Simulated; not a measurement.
**CH6B2GeS: rigid torsion scan from a Python script**

A script is to give a rigid torsion scan; the system is CH6B2GeS.

All numbers are computed with the Python package of the program. Level of theory: r2SCAN+D3(BJ)/def2-SVP.

**1. The system**

Bond lengths: S1–B2 1.843 Å, B2–B3 1.652 Å, B3–C4 1.540 Å, B3–Ge5 2.168 Å, C4–Ge5 1.781 Å, S1–H6 1.475 Å, B2–H7 1.204 Å, C4–H8 1.106 Å, C4–H9 1.124 Å, Ge5–H10 1.535 Å, Ge5–H11 1.561 Å. Angles (14 of 19 angles, heavy atoms first): S1–B2–B3 118.6°, B2–B3–C4 155.6°, B2–B3–Ge5 150.0°, C4–B3–Ge5 54.3°, B3–C4–Ge5 81.2°, B3–Ge5–C4 44.6°, S1–B2–H7 121.4°, B3–B2–H7 120.0°, B2–S1–H6 91.5°, B3–C4–H8 113.2°, B3–C4–H9 108.7°, Ge5–C4–H8 116.5°, Ge5–C4–H9 117.1°, B3–Ge5–H10 104.6°.

No structure file is read: the coordinates are typed or built in the script.

**2. The script**

Input file torsion.py:

```python
"""Energy of CH6B2GeS as one group turns about a bond."""

import dft as az
from ase import Atoms

atoms = Atoms(["S", "B", "B", "C", "Ge", "H", "H", "H", "H", "H", "H"], positions=[
    (-2.2541, 0.549, 2.016),
    (-0.5341, 0.8696, 1.4382),
    (0.0428, 0.0045, 0.1549),
    (-0.0102, -1.0617, -0.9551),
    (1.6642, -0.5021, -1.1927),
    (-2.7913, 1.593, 1.1226),
    (0.1745, 1.6712, 1.9908),
    (-0.1373, -2.0891, -0.5666),
    (-0.77, -0.7463, -1.7214),
    (1.9203, 0.7849, -1.9896),
    (2.7605, -1.1299, -0.2765),
])

# relax first, so that the scan starts from a minimum
first = (
    az.Crystal.molecule_from_ase(atoms).calculation()
    .basis(gaussian="def2-SVP")
    .functional("r2scan", dispersion="d3bj")
    .relax(force_tolerance=0.02, max_steps=80)
)
atoms.positions = first.run().report["positions_ang"]

start = atoms.get_dihedral(3, 2, 1, 0)
energies = {}
for turn in range(0, 360, 40):
    turned = atoms.copy()
    turned.set_dihedral(3, 2, 1, 0, start + turn, indices=[0, 1, 5, 6])
    base = az.Crystal.molecule_from_ase(turned).calculation()
    base = base.basis(gaussian="def2-SVP")
    base = base.functional("r2scan", dispersion="d3bj")
    energies[round((start + turn) % 360)] = base.run().report["free_energy_ev"]
floor = min(energies.values())
print("dihedral C3-B2-B1-S0 (deg)   E - E(min) (kcal/mol)")
for angle, e in sorted(energies.items()):
    print(f"{angle:8d} {23.060548 * (e - floor):14.3f}  " + "#" * int(30 * (e - floor) / max(max(energies.values()) - floor, 1e-9)))
```

**3. Launch**

Run with:

```
> python torsion.py
```

The program printed:

```text
DeckWarning: the engine holds no damping parameters fitted to this dispersion correction and functional, so the run takes those fitted to r2scan beside the three-body term, which d3bj leaves out (hamiltonian.dispersion, under Limitations)
dihedral C3-B2-B1-S0 (deg)   E - E(min) (kcal/mol)
       2          5.085  ####################
      42          0.825  ###
      82          2.680  ##########
     122          6.158  ########################
     162          6.458  #########################
     202          2.653  ##########
     242          0.000
     282          2.947  ###########
     322          7.565  ##############################
```

(Warnings from the package without file and line.)

Wall time 5.1 min (1 thread of Arm Neoverse V2, shared host); peak memory 0.36 GiB.

**4. Path of the relaxation of run 0**

The steps of the relaxation:

```csv
step,energy from step 1 (eV),largest force component (eV/Å)
1,0.0000,4.3100
2,-0.8646,1.3952
3,-1.3191,0.6764
4,-1.6893,1.0058
5,-1.9989,1.5817
6,-2.2598,1.0613
7,-2.4692,0.6853
8,-2.5473,0.4373
9,-2.6112,1.0210
10,-2.6655,0.5336
11,-2.7171,0.2854
12,-2.7425,0.3719
13,-2.7680,0.5707
14,-2.7862,0.5709
15,-2.8034,0.2173
16,-2.8272,0.4300
17,-2.8348,0.4192
18,-2.8400,0.2365
19,-2.8397,0.1431
20,-2.8420,0.0402
21,-2.8423,0.0412
22,-2.8425,0.0355
23,-2.8426,0.0154
```

Step 1 is the start. Step 19 was tried and not accepted.

Before: Bond lengths: S1–B2 1.843 Å, B2–B3 1.652 Å, B3–C4 1.540 Å, B3–Ge5 2.168 Å, C4–Ge5 1.781 Å, S1–H6 1.475 Å, B2–H7 1.204 Å, C4–H8 1.106 Å, C4–H9 1.124 Å, Ge5–H10 1.535 Å, Ge5–H11 1.561 Å. Angles (14 of 19 angles, heavy atoms first): S1–B2–B3 118.6°, B2–B3–C4 155.6°, B2–B3–Ge5 150.0°, C4–B3–Ge5 54.3°, B3–C4–Ge5 81.2°, B3–Ge5–C4 44.6°, S1–B2–H7 121.4°, B3–B2–H7 120.0°, B2–S1–H6 91.5°, B3–C4–H8 113.2°, B3–C4–H9 108.7°, Ge5–C4–H8 116.5°, Ge5–C4–H9 117.1°, B3–Ge5–H10 104.6°.

After: Bond lengths: S1–B2 1.788 Å, B2–B3 1.653 Å, B3–C4 1.484 Å, B3–Ge5 2.008 Å, C4–Ge5 2.179 Å, S1–H6 1.353 Å, B2–H7 1.210 Å, C4–H8 1.100 Å, C4–H9 1.098 Å, Ge5–H10 1.533 Å, Ge5–H11 1.540 Å. Angles (14 of 19 angles, heavy atoms first): S1–B2–B3 121.2°, B2–B3–C4 146.8°, B2–B3–Ge5 122.0°, C4–B3–Ge5 75.5°, B3–C4–Ge5 63.2°, B3–Ge5–C4 41.3°, S1–B2–H7 118.5°, B3–B2–H7 120.2°, B2–S1–H6 99.2°, B3–C4–H8 121.4°, B3–C4–H9 125.0°, Ge5–C4–H8 135.7°, Ge5–C4–H9 88.3°, B3–Ge5–H10 126.7°.

Run 0 is this relaxation; the runs after it count from 1.

**5. The runs side by side**

The 9 runs, in the order started:

| run | turn (°) | energy from run 1 (eV) | SCF cycles | CPU time (s) |
| --- | --- | --- | --- | --- |
| 1 | 0 | 0.0000 | 19 | 7.8 |
| 2 | 40 | 0.1278 | 17 | 7.2 |
| 3 | 80 | 0.3280 | 19 | 7.8 |
| 4 | 120 | 0.2205 | 17 | 7.2 |
| 5 | 160 | 0.0358 | 20 | 7.8 |
| 6 | 200 | 0.1162 | 17 | 7.2 |
| 7 | 240 | 0.2670 | 19 | 7.8 |
| 8 | 280 | 0.2800 | 19 | 7.8 |
| 9 | 320 | 0.1151 | 18 | 7.6 |

**6. What came out**

```
              quantity     value
         runs compared         9
       range of energy  0.328 eV
lowest point, turn (°)         0
```

What this shows: The lowest point lies at a turn of 0°, the highest 0.328 eV (31.7 kJ/mol) above it at 80°. The grid can miss the true lowest and highest points, and the rest of the molecule is held rigid. Run 0: After 21 moves the largest shift is 1.574 Å, of atom 6 (H). So large a move can change the bonding: the results belong to the relaxed structure. The scan is rigid and the energies are electronic, in a modest basis. With rigid groups the curve can differ much from the relaxed path, the start wasn't checked as a minimum of this torsion, and equivalent turns needn't return to the same energy. A dispersion term here runs with damping parameters fitted for another variant or functional.
